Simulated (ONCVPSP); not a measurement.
**Pseudopotential generation for Co: ONCV, LDA (Perdew-Wang 92)**

Aim: build the potential from the settings below, then test how well it stands in for the atom: other configurations, scattering, ghost states and the plane-wave cutoff that it needs.

Method: ONCVPSP 4.0.1.1 (patched build), LDA (Perdew-Wang 92), scalar-relativistic.

**1. The design**

Typed settings, in words:

* element: cobalt (Co, Z = 27)
* type: optimised norm-conserving Vanderbilt (ONCV)
* frozen core: [Ne]
* valence charge: 17
* reference configuration: 3s2 3p6 3d7 4s2
* partial waves: 3s+4s: rc 1.55 bohr, ncon 3, nbas 6, qcut 6.8 1/bohr, 2 projectors; 3p: rc 0.85 bohr, ncon 4, nbas 8, qcut 8.8 1/bohr, 1 projector; 3d: rc 0.95 bohr, ncon 5, nbas 10, qcut 14.3 1/bohr, 2 projectors, debl 3 Ha
* local potential: polynomial inside 0.65 bohr (lpopt 5, dvloc0 2 Ha)
* core correction: polynomial model core, fcfact 0.55

An earlier all-electron run gives the scale for the radii.

All-electron outer shells of the reference configuration (LDA (PZ), scalar-relativistic, ld1.x):

```tsv
shell	level (eV)	outermost node (bohr)	outermost maximum (bohr)
2p	-769.46	–	0.17
3s	-101.87	0.31	0.67
3p	-65.51	0.28	0.68
3d	-8.46	–	0.66
4s	-5.68	0.96	2.29
4p	-1.39	1.05	3.21
```

**2. Generating the potential**

The input, Co.dat:

```
# ATOM AND REFERENCE CONFIGURATION
# atsym  z   nc   nv     iexc    psfile
  Co 27.00    3    4  -001012      upf
#
#   n    l    f
    1    0    2.00
    2    0    2.00
    2    1    6.00
    3    0    2.00
    3    1    6.00
    3    2    7.00
    4    0    2.00
#
# PSEUDOPOTENTIAL AND OPTIMIZATION
# lmax
    2
#
#   l,   rc,      ep,       ncon, nbas, qcut
    0    1.55    0.00    3    6    6.80
    1    0.85    0.00    4    8    8.80
    2    0.95    0.00    5   10   14.30
#
# LOCAL POTENTIAL
# lloc, lpopt,  rc(5),   dvloc0
    4    5    0.65    2.00
#
# VANDERBILT-KLEINMAN-BYLANDER PROJECTORs
# l, nproj, debl
    0    2    2.70
    1    1    3.90
    2    2    3.00
#
# MODEL CORE CHARGE
# icmod, fcfact, rcfact
    1    0.55    0.00
#
# LOG DERIVATIVE ANALYSIS
# epsh1, epsh2, depsh
   -5.00    5.00    0.04
#
# OUTPUT GRID
# rlmax, drl
    6.00    0.01
#
# TEST CONFIGURATIONS
# ncnf
    4
# nvcnf
#   n    l    f
    4
    3    0    2.00
    3    1    6.00
    3    2    7.00
    4    0    1.00
#
    4
    3    0    2.00
    3    1    6.00
    3    2    7.00
    4    0    0.00
#
    4
    3    0    2.00
    3    1    6.00
    3    2    6.00
    4    0    0.00
#
    4
    3    0    2.00
    3    1    6.00
    3    2    7.00
    4    0    1.50
#
```

On the command line:

```bash
$ oncvpsp.x < Co.dat > Co.out
```

The output, Co.out (without the consistency checks and plot data):

```text
ONCVPSP  (Optimized Norm-Conservinng Vanderbilt PSeudopotential)
scalar-relativistic version 4.0.1.1, modified

#   n    l    f        energy (Ha)
    1    0    2.00    -2.7843962E+02
    2    0    2.00    -3.2967196E+01
    2    1    6.00    -2.8276502E+01
    3    0    2.00    -3.7437557E+00
    3    1    6.00    -2.4076513E+00
    3    2    7.00    -3.1094340E-01
    4    0    2.00    -2.0850416E-01

Reference configufation results
  iterations    30
  all-electron total energy (Ha)   -1.39077762D+03

Begin loop to  construct optimized pseudo wave functions
and semi-local pseudopoentials for all angular momenta

Calculating optimized projector #   1

 for l=   0

    Fraction of norm inside rc  0.983661
    Optimizing pswf for qcut=   6.80 a_B^-1,  ecut=  23.14 Ha
    Residual kinetic energy error=  6.42D-07 Ha

    Energy error per electron        Cutoff
         Ha          eV             Ha
         0.01000     0.27211       11.03
         0.00100     0.02721       14.53
         0.00010     0.00272       17.40
         0.00001     0.00027       19.80

Calculating optimized projector #   2

 for l=   0

    Fraction of norm inside rc  0.082173
    Optimizing pswf for qcut=   6.80 a_B^-1,  ecut=  23.14 Ha
    Residual kinetic energy error=  7.10D-06 Ha

    Energy error per electron        Cutoff
         Ha          eV             Ha
         0.01000     0.27211        7.71
         0.00100     0.02721       10.82
         0.00010     0.00272       13.60
         0.00001     0.00027       21.53

Calculating optimized projector #   1

 for l=   1

    Fraction of norm inside rc  0.599181
    Optimizing pswf for qcut=   8.79 a_B^-1,  ecut=  38.63 Ha
    Residual kinetic energy error=  6.30D-04 Ha

    Energy error per electron        Cutoff
         Ha          eV             Ha
         0.01000     0.27211       27.66
         0.00100     0.02721       35.51
         0.00010     0.00272      231.16
         0.00001     0.00027      288.71

   Wellstate for l =  2  n =  5
     eigenvalue =   2.6891
     asymptotic potential =   3.1891
     half-point radius =  2.9732

Calculating optimized projector #   1

 for l=   2

    Fraction of norm inside rc  0.525239
    Optimizing pswf for qcut=  14.29 a_B^-1,  ecut= 102.03 Ha
    Residual kinetic energy error=  2.60D-04 Ha

    Energy error per electron        Cutoff
         Ha          eV             Ha
         0.01000     0.27211       78.19
         0.00100     0.02721       93.32
         0.00010     0.00272      179.61
         0.00001     0.00027      407.45

Calculating optimized projector #   2

 for l=   2

    Fraction of norm inside rc  0.061344
    Optimizing pswf for qcut=  14.29 a_B^-1,  ecut= 102.03 Ha
    Residual kinetic energy error=  1.74D-04 Ha

    Energy error per electron        Cutoff
         Ha          eV             Ha
         0.01000     0.27211       72.86
         0.00100     0.02721       90.66
         0.00010     0.00272      106.98
         0.00001     0.00027      228.07

Construct Vanderbilt / Kleinmman-Bylander projectors

B matrix Hermiticity error, ll=   0
   1   2    3.5511E-04

  Orthonormal projector coefficients  1.7112E+01  1.6950E+00

B matrix Hermiticity error, ll=   2
   1   2   -3.2664E-04

  Orthonormal projector coefficients -1.1598E+01 -3.8103E+00

Model core correction analysis
  based on d2Exc/dn_idn_j

d2excae - all-electron derivatives

   -4.102843D-02   -3.836942D-02   -2.835711D-02   -1.891326D-03
   -3.836955D-02   -3.676431D-02   -2.757998D-02   -1.958627D-03
   -2.835744D-02   -2.758020D-02   -2.342990D-02   -2.021795D-03
   -1.891361D-03   -1.958657D-03   -2.021828D-03   -5.223250D-04

d2excps - pseudofunction derivatives with no core correction

   -5.081436D-02   -4.109590D-02   -3.241114D-02   -2.682162D-03
   -4.109642D-02   -3.965885D-02   -3.150235D-02   -2.079091D-03
   -3.241169D-02   -3.150259D-02   -2.614990D-02   -2.199703D-03
   -2.682414D-03   -2.079123D-03   -2.199741D-03   -5.772979D-04

rms 2nd derivative error    3.458680E-03

Polynomial model core charge

d2excps - pseudofunction derivatives with core correction

   -3.790047D-02   -3.621107D-02   -2.870884D-02   -1.822007D-03
   -3.621100D-02   -3.710400D-02   -2.941802D-02   -1.772566D-03
   -2.870899D-02   -2.941824D-02   -2.441425D-02   -1.970893D-03
   -1.822029D-03   -1.772589D-03   -1.970926D-03   -5.194288D-04

rms 2nd derivative error    1.305623E-03

Pseudoatom total energy -146.393018

Diagnostic tests using Vanderbilt-Kleinman-Bylander pseudopotentials
  1 or more projectors used as specified by nproj input data

   l    rcore       rmatch      e in        delta e   norm test  slope test

   0   1.5515998   1.5987097  -3.7437557   0.0000044   1.0002046   1.0001772
   0   1.5515998   1.5987097  -0.2085042   0.0000067   1.0000434   1.0000014

   1   0.8530640   0.8789649  -2.4076513  -0.0000708   0.9999945   1.0000528

   2   0.9500474   0.9788929  -0.3109434   0.0000043   1.0001195   1.0001087
   2   0.9500474   0.9788929   2.6890566  -0.0000235   1.0004187   1.0004187

 Testing for bound ghosts
   n   l    E NL Schr. Eq   E Basis Diag.   E Cutoff

   1   0       -3.743751       -3.743672     53.72
   2   0       -0.208497       -0.150699     53.72

   2   1       -2.407722       -2.402909    304.82

   3   2       -0.310939       -0.278050    613.41

 Testing for highly-localized positive-energy ghosts
       l    <radius>/rc     E Basis Diag.   E Cutoff

Test configuration 0

   n   l     f        eae           eps        diff
   1   0  2.0000 -278.43961764
   2   0  2.0000  -32.96719592
   2   1  6.0000  -28.27650171
   3   0  2.0000   -3.74375572   -3.74375128    4.44D-06
   3   1  6.0000   -2.40765133   -2.40772215   -7.08D-05
   3   2  7.0000   -0.31094340   -0.31093907    4.33D-06
   4   0  2.0000   -0.20850416   -0.20849747    6.69D-06

    Total energies and differences
      AE_ref= -1.39077762D+03  AE_tst= -1.39077762D+03  dif=  0.00D+00
      PS_ref= -1.46393018D+02  PS_tst= -1.46393018D+02  dif=  8.53D-14
      PSP excitation error= -8.53D-14

Test configuration 1

   n   l     f        eae           eps        diff
   1   0  2.0000 -278.76873356
   2   0  2.0000  -33.28926021
   2   1  6.0000  -28.59917884
   3   0  2.0000   -4.07085381   -4.07070030    1.54D-04
   3   1  6.0000   -2.73511712   -2.73508179    3.53D-05
   3   2  7.0000   -0.63530746   -0.63541652   -1.09D-04
   4   0  1.0000   -0.48042691   -0.48038498    4.19D-05

    Total energies and differences
      AE_ref= -1.39077762D+03  AE_tst= -1.39043626D+03  dif=  3.41D-01
      PS_ref= -1.46393018D+02  PS_tst= -1.46051650D+02  dif=  3.41D-01
      PSP excitation error= -1.09D-05

Test configuration 2

   n   l     f        eae           eps        diff
   1   0  2.0000 -279.15070235
   2   0  2.0000  -33.66025973
   2   1  6.0000  -28.97112778
   3   0  2.0000   -4.44798890   -4.44788422    1.05D-04
   3   1  6.0000   -3.11245936   -3.11233682    1.23D-04
   3   2  7.0000   -1.00676468   -1.00711035   -3.46D-04

    Total energies and differences
      AE_ref= -1.39077762D+03  AE_tst= -1.38980865D+03  dif=  9.69D-01
      PS_ref= -1.46393018D+02  PS_tst= -1.45424049D+02  dif=  9.69D-01
      PSP excitation error=  2.14D-07

Test configuration 3

   n   l     f        eae           eps        diff
   1   0  2.0000 -279.88273275
   2   0  2.0000  -34.41401654
   2   1  6.0000  -29.72276643
   3   0  2.0000   -5.15475253   -5.15911440   -4.36D-03
   3   1  6.0000   -3.81085402   -3.81135117   -4.97D-04
   3   2  6.0000   -1.67140736   -1.67136274    4.46D-05

    Total energies and differences
      AE_ref= -1.39077762D+03  AE_tst= -1.38847857D+03  dif=  2.30D+00
      PS_ref= -1.46393018D+02  PS_tst= -1.44093663D+02  dif=  2.30D+00
      PSP excitation error= -3.04D-04

Test configuration 4

   n   l     f        eae           eps        diff
   1   0  2.0000 -278.59656060
   2   0  2.0000  -33.12107664
   2   1  6.0000  -28.43064869
   3   0  2.0000   -3.90002003   -3.89992329    9.67D-05
   3   1  6.0000   -2.56411223   -2.56413241   -2.02D-05
   3   2  7.0000   -0.46616428   -0.46620682   -4.25D-05
   4   0  1.5000   -0.33985499   -0.33983317    2.18D-05

    Total energies and differences
      AE_ref= -1.39077762D+03  AE_tst= -1.39064098D+03  dif=  1.37D-01
      PS_ref= -1.46393018D+02  PS_tst= -1.46256377D+02  dif=  1.37D-01
      PSP excitation error= -6.92D-06
```

Wall time 3.6 s (1 thread of Neoverse-V2, shared host).

Partial waves on a coarse radial grid (AE all-electron, PS pseudo):

| r (bohr) | 3d AE | 3d PS |
| --- | --- | --- |
| 0.078 | 0.0462 | 0.0129 |
| 0.155 | 0.2033 | 0.0899 |
| 0.232 | 0.4068 | 0.2554 |
| 0.310 | 0.6002 | 0.4864 |
| 0.388 | 0.7528 | 0.7182 |
| 0.465 | 0.8570 | 0.8885 |
| 0.542 | 0.9191 | 0.9779 |
| 0.620 | 0.9471 | 0.9958 |
| 0.698 | 0.9489 | 0.9710 |
| 0.775 | 0.9327 | 0.9372 |
| 0.852 | 0.9046 | 0.9047 |
| 0.930 | 0.8684 | 0.8683 |
| 1.008 | 0.8279 | 0.8278 |
| 1.085 | 0.7858 | 0.7857 |
| 1.162 | 0.7432 | 0.7431 |
| 1.240 | 0.7004 | 0.7003 |
| 1.318 | 0.6588 | 0.6587 |
| 1.395 | 0.6193 | 0.6192 |
| 1.472 | 0.5815 | 0.5814 |
| 1.550 | 0.5452 | 0.5451 |
| 1.628 | 0.5108 | 0.5108 |
| 1.705 | 0.4789 | 0.4789 |
| 1.782 | 0.4489 | 0.4489 |
| 1.860 | 0.4204 | 0.4203 |
| 1.938 | 0.3937 | 0.3936 |
| 2.015 | 0.3689 | 0.3689 |

Densities times 4π (e/bohr³); a dash where the program caps the true core:

| r (bohr) | pseudo valence | true core | model core |
| --- | --- | --- | --- |
| 0.078 | 20.86 | – | 612.6 |
| 0.232 | 37.63 | 553.3 | 357.1 |
| 0.388 | 59.65 | 55.58 | 55.53 |
| 0.542 | 55.14 | 4.533 | 4.533 |
| 0.698 | 36.06 | 0.3355 | 0.3355 |
| 0.852 | 20.47 | 0.02522 | 0.02522 |
| 1.008 | 10.95 | 0.001856 | 0.001856 |
| 1.162 | 5.849 | 0.000144 | 0.000144 |
| 1.318 | 3.194 | 1.103e-05 | 1.103e-05 |
| 1.472 | 1.858 | 8.807e-07 | 8.807e-07 |
| 1.628 | 1.15 | 1e-07 | 1e-07 |
| 1.782 | 0.7663 | 0 | 0 |
| 1.938 | 0.5381 | 0 | 0 |

**3. Transferability, from the output's test configurations**

Excitation and ionisation energies from 3s2 3p6 3d7 4s2, with the error of the potential.

```csv
valence configuration,charge,ΔE all-electron (eV),error AE − PS (meV)
3s2 3p6 3d7 4s1,+1,9.289,-0.3
3s2 3p6 3d7 4s0,+2,26.367,0.0
3s2 3p6 3d6 4s0,+3,62.560,-8.3
3s2 3p6 3d7 4s1.5,+0.5,3.718,-0.2
```

**4. Scattering by logarithmic derivatives**

Taken from the files of the generation run. The phase is arctan(r·R′/R) of the radial function R, unwrapped, with energies in Ha. A pole is an energy at which the radial function vanishes at the test radius. The pseudo phase is shifted by a multiple of π to meet the all-electron one at the reference energy. Levels narrower than the energy grid can be missing from the poles. The last column is the largest difference on the grid between −0.5 and +0.5 Ha.

| channel | radius (bohr) | reference (Ha) | poles AE | poles PS | window around the reference with phases within 0.05 rad (Ha) | largest difference near zero (rad) |
| --- | --- | --- | --- | --- | --- | --- |
| s | 1.57 | -0.21 | -3.56 | -3.56, 4.85 | the whole range | 0.001 |
| p | 0.86 | -2.41 | 3.23 | 2.96 | the whole range | 0.004 |
| d | 0.96 | -0.31 | 2.66 | 2.66 | the whole range | 0.000 |

Phases (rad) along the scan:

| E (Ha) | p AE | p PS | d AE | d PS |
| --- | --- | --- | --- | --- |
| -4.96 | -0.117 | -0.127 | 1.002 | 1.002 |
| -4.48 | -0.358 | -0.365 | 0.942 | 0.942 |
| -4.00 | -0.580 | -0.584 | 0.865 | 0.865 |
| -3.52 | -0.768 | -0.770 | 0.760 | 0.760 |
| -3.04 | -0.921 | -0.921 | 0.615 | 0.615 |
| -2.56 | -1.041 | -1.041 | 0.410 | 0.410 |
| -2.08 | -1.137 | -1.137 | 0.127 | 0.127 |
| -1.60 | -1.214 | -1.215 | -0.223 | -0.223 |
| -1.12 | -1.278 | -1.278 | -0.574 | -0.574 |
| -0.64 | -1.330 | -1.332 | -0.858 | -0.858 |
| -0.16 | -1.374 | -1.377 | -1.065 | -1.065 |
| 0.32 | -1.413 | -1.416 | -1.213 | -1.213 |
| 0.80 | -1.446 | -1.450 | -1.322 | -1.322 |
| 1.28 | -1.475 | -1.481 | -1.405 | -1.405 |
| 1.76 | -1.502 | -1.509 | -1.472 | -1.472 |
| 2.24 | -1.526 | -1.535 | -1.528 | -1.528 |
| 2.72 | -1.548 | -1.559 | -1.577 | -1.577 |
| 3.20 | -1.569 | -1.582 | -1.621 | -1.621 |
| 3.68 | -1.589 | -1.605 | -1.663 | -1.663 |
| 4.16 | -1.608 | -1.627 | -1.704 | -1.704 |
| 4.64 | -1.627 | -1.649 | -1.745 | -1.745 |

**5. Convergence and ghost test**

From the same output: the cutoffs (Ha) at which the residual kinetic energy of the hardest occupied pseudo-wave falls to 1 and 0.1 mHa per electron are 93 Ha and 231 Ha.

The program's own ghost test: no bound ghost flagged; no localised positive-energy state flagged.

Cutoff (Ha) at which the first wave of each channel reaches a given error (Ha per electron):

| error | s | p | d |
| --- | --- | --- | --- |
| 1.0e-02 | 11.0 | 27.7 | 78.2 |
| 3.2e-03 | 12.9 | 31.3 | 85.8 |
| 1.0e-03 | 14.5 | 35.5 | 93.3 |
| 3.2e-04 | 16.0 | 90.2 | 100.9 |
| 1.0e-04 | 17.4 | 231.2 | 179.6 |
| 3.2e-05 | 18.7 | 267.9 | 363.8 |
| 1.0e-05 | 19.8 | 288.7 | 407.5 |

**6. Results**

```
                                                quantity                          value
  cutoffs for 1 and 0.1 mHa per electron, occupied waves               93 Ha and 231 Ha
                                            bound ghosts                     none found
                                          GHOST(+) flags             none at low energy
                            largest test error (AE − PS)  -8.3 meV, for 3s2 3p6 3d6 4s0
largest phase difference near zero energy, channels read                      0.004 rad
 rms error of d²Exc/dn², without and with the model core              3.46 and 1.31 mHa
```

In words: The worst unpolarised test, 3s2 3p6 3d6 4s0, is off by 8.3 meV on 62.6 eV; by total energies transferability rates as good. The potential is very hard: the looser tolerance needs 93 Ha. At the looser tolerance the 3d wave is the slowest; 3p needs 36 Ha. The program's ghost test flags no bound state. Near zero energy the phases of the channels with partial waves agree within 0.004 rad.
